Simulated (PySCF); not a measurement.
# C5H7ClO: excited-state relaxation

Aim: compute the excited-state relaxation of C5H7ClO (`C=C(Cl)C(=C)OC`).

Computed with PySCF 2.14.0 and routines of our own; the level stands in each step. Atoms count from 0.

### 1 The system as given

14 atoms, charge 0, multiplicity 1; geometry from: GFN2-xTB.

### 2 Geometry optimisation at CAM-B3LYP/6-31G*

Job settings and geometry (Å):

```
{"job": {"xc": "CAM-B3LYP", "basis": "6-31G*", "grid": 1, "kind": "geom"}, "charge": 0, "multiplicity": 1}
C     -1.400004    -1.684218     0.948456
C     -1.465882    -0.490710     0.371172
Cl    -3.004308     0.263613     0.142252
C     -0.296078     0.263656    -0.103816
C     -0.374412     1.462854    -0.681541
O      0.854659    -0.433085     0.130523
C      2.068156     0.157788    -0.266963
H     -2.279605    -2.204149     1.282401
H     -0.445763    -2.156717     1.093130
H      0.487477     2.002906    -1.024719
H     -1.325727     1.936691    -0.825582
H      2.239701     1.105453     0.253196
H      2.094371     0.327535    -1.347978
H      2.846735    -0.552091     0.007303
```

Started as:

```console
$ OMP_NUM_THREADS=1 python excited_run.py task.json out
```

This one command runs all jobs of the session in turn.

What it wrote:

```text
step   0  E = -729.95572070  max force = 0.010697
step   1  E = -729.95620468  max force = 0.002661
step   2  E = -729.95620024  max force = 0.002526
step   3  E = -729.95633944  max force = 0.000938
step   4  E = -729.95638046  max force = 0.001015
step   5  E = -729.95643647  max force = 0.000627
step   6  E = -729.95647728  max force = 0.000960
step   7  E = -729.95648316  max force = 0.000350
optimisation converged
```

It took 56 s on 1 thread of Arm Neoverse V2, shared host; peak memory 0.57 GiB.

The steps of the relaxation:

| step | energy from step 0 (eV) | largest force component (eV/Å) |
| --- | --- | --- |
| 0 | 0.0000 | 0.5501 |
| 1 | -0.0132 | 0.1368 |
| 2 | -0.0130 | 0.1299 |
| 3 | -0.0168 | 0.0482 |
| 4 | -0.0180 | 0.0522 |
| 5 | -0.0195 | 0.0322 |
| 6 | -0.0206 | 0.0494 |
| 7 | -0.0207 | 0.0180 |

Distances of close pairs at the start and the end, largest changes first:

| bond | before (Å) | after (Å) | change (Å) |
| --- | --- | --- | --- |
| C1–Cl2 | 1.729 | 1.750 | +0.021 |
| C1–C3 | 1.471 | 1.481 | +0.010 |
| C0–H7 | 1.075 | 1.083 | +0.008 |
| C4–H9 | 1.073 | 1.081 | +0.008 |
| C0–H8 | 1.075 | 1.082 | +0.007 |
| C4–H10 | 1.073 | 1.080 | +0.007 |
| C3–O5 | 1.365 | 1.359 | -0.006 |
| O5–C6 | 1.407 | 1.410 | +0.003 |

The next job starts from the end point, and lists it.

| at the end point | value |
| --- | --- |
| point group (found at 0.08 Å tolerance) | Cs |
| rotational constants (GHz, main isotopes) | 4.579, 1.360, 1.056 |
| dipole moment (D) | 2.33 |

### 3 Excited-state relaxation: TDA CAM-B3LYP/6-31G*

Job settings and geometry (Å):

```
{"job": {"kind": "xopt", "state": "S1", "method": "TDA", "freq": false, "xc": "CAM-B3LYP", "basis": "6-31G*", "grid": 1}, "charge": 0, "multiplicity": 1}
C     -1.591267    -1.720552     1.017145
C     -1.638476    -0.487669     0.524982
Cl    -3.167532     0.362042     0.484521
C     -0.461803     0.237029    -0.008121
C     -0.491606     1.466489    -0.528657
O      0.648101    -0.538842     0.109544
C      1.865961    -0.010935    -0.366000
H     -2.479459    -2.210663     1.395606
H     -0.648556    -2.250986     1.043970
H      0.393835     1.956033    -0.909920
H     -1.421223     2.012909    -0.581869
H      2.137056     0.906142     0.170085
H      1.811967     0.203904    -1.439929
H      2.620774    -0.776439    -0.185186
```

Method: TDA CAM-B3LYP/6-31G* excited-state geometry optimisation, gas phase.

What it wrote:

```text
final grid: 54704 points
cycle   1  E = -729.8803878813  dE =  1.102e+00  |g| = 5.849e-01  |ddm| = 3.621e+00
cycle   2  E = -729.8630274757  dE =  1.736e-02  |g| = 6.933e-01  |ddm| = 1.032e+00
cycle   3  E = -729.9552315492  dE = -9.220e-02  |g| = 6.872e-02  |ddm| = 5.568e-01
cycle   4  E = -729.9562339950  dE = -1.002e-03  |g| = 3.014e-02  |ddm| = 9.505e-02
cycle   5  E = -729.9564550537  dE = -2.211e-04  |g| = 1.012e-02  |ddm| = 3.688e-02
cycle   6  E = -729.9564815754  dE = -2.652e-05  |g| = 2.324e-03  |ddm| = 1.191e-02
cycle   7  E = -729.9564829208  dE = -1.345e-06  |g| = 9.613e-04  |ddm| = 3.195e-03
cycle   8  E = -729.9564831403  dE = -2.195e-07  |g| = 2.600e-04  |ddm| = 1.345e-03
cycle   9  E = -729.9564831605  dE = -2.024e-08  |g| = 9.386e-05  |ddm| = 3.897e-04
cycle  10  E = -729.9564831629  dE = -2.315e-09  |g| = 2.226e-05  |ddm| = 1.250e-04
cycle  11  E = -729.9564831630  dE = -1.785e-10  |g| = 7.014e-06  |ddm| = 3.980e-05
converged SCF energy = -729.9564831630

vertical S1 at the ground-state geometry: 6.1953 eV
step    E(state)/Eh    max force   excitation/eV  root
  0    -729.72911410   0.078832     6.1304      1
  1    -729.74174176   0.020630     5.3411      1
  2    -729.74281944   0.004788     5.4387      1
  3    -729.74308644   0.006565     5.4304      1
  4    -729.74405229   0.006180     5.3856      1
  5    -729.74699504   0.018056     5.0594      1
  6    -729.75025863   0.034666     4.2172      1
  7    -729.74683129   0.040374     3.0038      1
  8    -729.75852767   0.032241     3.3805      1
  9    -729.75937053   0.031699     4.0720      1
 10    -729.76512691   0.018005     3.6420      1
 11    -729.76766282   0.013774     3.1034      1
 12    -729.77137224   0.012627     2.8109      1
 13    -729.78729023   0.099351     0.9846      1
 14    -729.77292762   0.007050     2.8103      1
 15    -729.77423440   0.009396     2.6638      1
 16    -729.79843069   0.056001     0.8089      1
 17    -729.73417501   0.062072     3.1317      1
 18    -729.76043002   0.028655     2.7491      1
 19    -729.53343749   0.055413     8.0239      1
 20    -729.78532339   0.045733     1.5517      1
 21    -729.78360481   0.048177     1.7816      1
 22    -729.79711484   0.043336     1.2574      1
 23    -729.81498383   0.133259     0.3865      1
optimisation not converged (near crossing with ground state)
```

Run time: 6.3 min. Hardware: 1 thread of Arm Neoverse V2, shared host; peak memory 0.79 GiB.

Diagnosis: The excited state lay within 0.8 eV of the ground state, the driver's bar for a possible crossing, so it stopped. The remedy is to use a multireference or spin-flip method there. Numbers from the part that failed are no properties of the molecule.

### 4 Excited-state relaxation: UKS CAM-B3LYP/6-31G*

The job, as its differences from that of step 3:

```diff
@@ -1,2 +1,2 @@
-{"job": {"kind": "xopt", "state": "S1", "method": "TDA", "freq": false, "xc": "CAM-B3LYP", "basis": "6-31G*", "grid": 1}, "charge": 0, "multiplicity": 1}
+{"job": {"kind": "xopt", "state": "T1", "method": "UKS", "freq": false, "xc": "CAM-B3LYP", "basis": "6-31G*", "grid": 1}, "charge": 0, "multiplicity": 1}
 C     -1.591267    -1.720552     1.017145
```

With the program's defaults for keys left out, this is: UKS CAM-B3LYP/6-31G* excited-state geometry optimisation, gas phase.

What it wrote:

```text
final grid: 54704 points
cycle   1  E = -729.8803878813  dE =  1.102e+00  |g| = 5.849e-01  |ddm| = 3.621e+00
cycle   2  E = -729.8630274757  dE =  1.736e-02  |g| = 6.933e-01  |ddm| = 1.032e+00
cycle   3  E = -729.9552315492  dE = -9.220e-02  |g| = 6.872e-02  |ddm| = 5.568e-01
cycle   4  E = -729.9562339950  dE = -1.002e-03  |g| = 3.014e-02  |ddm| = 9.505e-02
cycle   5  E = -729.9564550537  dE = -2.211e-04  |g| = 1.012e-02  |ddm| = 3.688e-02
cycle   6  E = -729.9564815754  dE = -2.652e-05  |g| = 2.324e-03  |ddm| = 1.191e-02
cycle   7  E = -729.9564829208  dE = -1.345e-06  |g| = 9.613e-04  |ddm| = 3.195e-03
cycle   8  E = -729.9564831403  dE = -2.195e-07  |g| = 2.600e-04  |ddm| = 1.345e-03
cycle   9  E = -729.9564831605  dE = -2.024e-08  |g| = 9.386e-05  |ddm| = 3.897e-04
cycle  10  E = -729.9564831629  dE = -2.315e-09  |g| = 2.226e-05  |ddm| = 1.250e-04
cycle  11  E = -729.9564831630  dE = -1.785e-10  |g| = 7.014e-06  |ddm| = 3.980e-05
converged SCF energy = -729.9564831630

vertical T1 at the ground-state geometry: 3.5349 eV
step    E(state)/Eh    max force   <S^2>
  0    -729.82943630   0.153462    2.0209
  1    -729.85672356   0.019290    2.0140
  2    -729.85801385   0.012872    2.0134
  3    -729.85841127   0.006636    2.0122
  4    -729.85854769   0.006489    2.0105
  5    -729.85859782   0.003099    2.0100
  6    -729.85867116   0.003896    2.0094
  7    -729.85871803   0.002042    2.0087
  8    -729.85874064   0.001480    2.0079
  9    -729.85875488   0.000959    2.0070
 10    -729.85876335   0.000808    2.0069
 11    -729.85877306   0.001046    2.0069
 12    -729.85883604   0.004161    2.0074
 13    -729.85988557   0.012827    2.0254
 14    -729.86128098   0.009278    2.0314
 15    -729.86336270   0.020823    2.0372
 16    -729.86688084   0.042654    2.0380
 17    -729.87047104   0.019067    2.0406
 18    -729.87151822   0.009038    2.0433
 19    -729.87188028   0.003455    2.0399
 20    -729.87201591   0.001444    2.0405
 21    -729.87207724   0.000890    2.0407
 22    -729.87210787   0.000830    2.0408
 23    -729.87212284   0.000750    2.0407
 24    -729.87213129   0.000356    2.0408
optimisation converged
vertical emission -1.4524 eV, adiabatic 2.2953 eV, Stokes shift 4.9873 eV, reorganisation 1.2396 (excited) and 3.7477 eV (ground)
```

It took 5.2 min on 1 thread of Arm Neoverse V2, shared host; peak memory 0.67 GiB.

Key values:

| quantity | value |
| --- | --- |
| vertical gap at the ground-state geometry, T1 | 3.53 eV |
| adiabatic energy, T1 | 2.30 eV |
| vertical gap at the relaxed geometry, T1 | -1.45 eV |
| difference of the two gaps, T1 | 4.99 eV |
| geometry moved (RMSD), T1 | 0.502 Å |

Bonds of the start that changed most:

| bond | start (Å) | end (Å) |
| --- | --- | --- |
| C0–C1 | 1.328 | 1.451 |
| C1–C3 | 1.481 | 1.417 |
| C3–C4 | 1.335 | 1.365 |
| C3–O5 | 1.359 | 1.367 |
| C0–H8 | 1.082 | 1.086 |
| C0–H7 | 1.083 | 1.086 |

Mulliken spin populations:

C0 1.02; C1 0.66; Cl2 0.10; C3 -0.24; C4 0.56; O5 -0.01; C6 0.00; H7 -0.01; H8 -0.01; H9 -0.03; H10 -0.03; H11 0.00; H12 0.00; H13 0.00

### 5 Results

| quantity | value |
| --- | --- |
| point group | Cs |
| rotational constants (main isotopes) | 4.58, 1.36, 1.06 GHz |
| vertical gap at the ground-state geometry, T1 (step 4, UKS CAM-B3LYP/6-31G*) | 3.53 eV |
| adiabatic energy, T1 (step 4, UKS CAM-B3LYP/6-31G*) | 2.30 eV |
| vertical gap at the relaxed geometry, T1 (step 4, UKS CAM-B3LYP/6-31G*) | -1.45 eV |
| difference of the two gaps, T1 (step 4, UKS CAM-B3LYP/6-31G*) | 4.99 eV |
| runs | 1 failed, 0 ended on unsound input |

**Reading.** Relaxing lowered the energy by 0.021 eV in 7 steps; the close pair that moved most is C1–Cl2, from 1.729 to 1.750 Å. In step 4 the harmonic model is doubtful. Where no frequencies were run, the relaxed excited state may be a saddle. In step 4 the gap at the relaxed geometry is under 0.8 eV (below zero), where a single closed-shell reference fails, so that gap and differences built on it are unreliable. In step 4 (excited-state relaxation), among the bonds C0–C1 changes most, from 1.328 to 1.451 Å. The atoms move far more than that, so angles or torsions carry the main change.
